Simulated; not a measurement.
Debugging an active-space calculation of C2H4Ga (charge -1), SMILES C#[C][GaH3-] (unnamed code through its Python package).

The script, `cas.py`:
```python
'''Static correlation in C2H4Ga(-): natural occupations of an active space.'''

from dataclasses import dataclass

import dft as az


@dataclass(frozen=True)
class Settings:
    cutoff: str = 'def2-SVP'
    net_charge: int = -1


settings = Settings()

GEOMETRY = '''
C     2.04830    0.12760    0.00390
C     0.84550    0.05270    0.00160
Ga   -1.09870   -0.06840   -0.00210
H     3.10460    0.19340    0.00590
H    -1.66780    0.41000    1.42640
H    -1.53980   -1.59320   -0.27370
H    -1.69200    0.87810   -1.16200
'''


def main() -> None:
    c2h4ga = az.Crystal.molecule()
    for line in GEOMETRY.strip().splitlines():
        symbol, *xyz = line.split()
        c2h4ga = c2h4ga.atom(symbol, [float(v) for v in xyz])

    model = (
        c2h4ga.calculation()
        .basis(settings.cutoff)  # cutoff of the orbital basis
        .charge(settings.net_charge)
        .correlation(active_electrons=4, active_orbitals=4)
    )
    for method in ['sc_nevpt2']:
        r = (model if method is None else model.correlation(method)).run(threads=1).report
        space = r['configurations']
        state = space['states'][0]
        print(method or 'casscf', f'total {r["free_energy_ev"] / 27.211386246:.6f} Ha, active-space state {state["energy"]["hartree"]:.6f} Ha, mean field {r["reference_energy_ev"] / 27.211386246:.6f} Ha')
        print('  determinants', state['n_determinants'], ' natural occupations', [round(n, 3) for n in space['natural_occupations']])


if __name__ == '__main__':
    main()
```

Running `python cas.py` prints:
```text
Traceback (most recent call last):
  File "cas.py", line 48, in <module>
    main()
    ~~~~^^
  File "cas.py", line 35, in main
    .basis(settings.cutoff)  # cutoff of the orbital basis
     ~~~~~^^^^^^^^^^^^^^^^^
  ...
dft.errors.InputError: .basis: cutoff (an energy: a number in eV, or e.g. 30 * az.Ry) is a number, got 'def2-SVP'
```
(Library frames cut from the traceback.)

What is wrong, and how is it mended?

The fault: the basis name must go under gaussian=. Mended:

```diff
--- before
+++ after
@@ -9,3 +9,3 @@
 class Settings:
-    cutoff: str = 'def2-SVP'
+    basis_set: str = 'def2-SVP'
     net_charge: int = -1
@@ -34,3 +34,3 @@
         c2h4ga.calculation()
-        .basis(settings.cutoff)  # cutoff of the orbital basis
+        .basis(gaussian=settings.basis_set)  # the orbital basis, by name
         .charge(settings.net_charge)
```

The mended script runs so:

```console
$ python cas.py
sc_nevpt2 total -2001.434841 Ha, active-space state -2001.013520 Ha, mean field -2000.948596 Ha
  determinants 36  natural occupations [1.941, 1.941, 0.059, 0.059]
```

What to keep in mind:
- Total energies depend on the basis set; only differences at equal settings carry meaning.
- The geometry is a force-field or estimated start, not a minimum of this method, and the basis set is short of its limit. The active space starts as a window about the frontier orbitals and is then optimised, not chosen by chemistry.
- Anions want diffuse functions, which this basis lacks.
- Hardware and time: 4.2 s on 1 thread of Arm Neoverse V1 (shared host), peak memory 0.21 GiB.
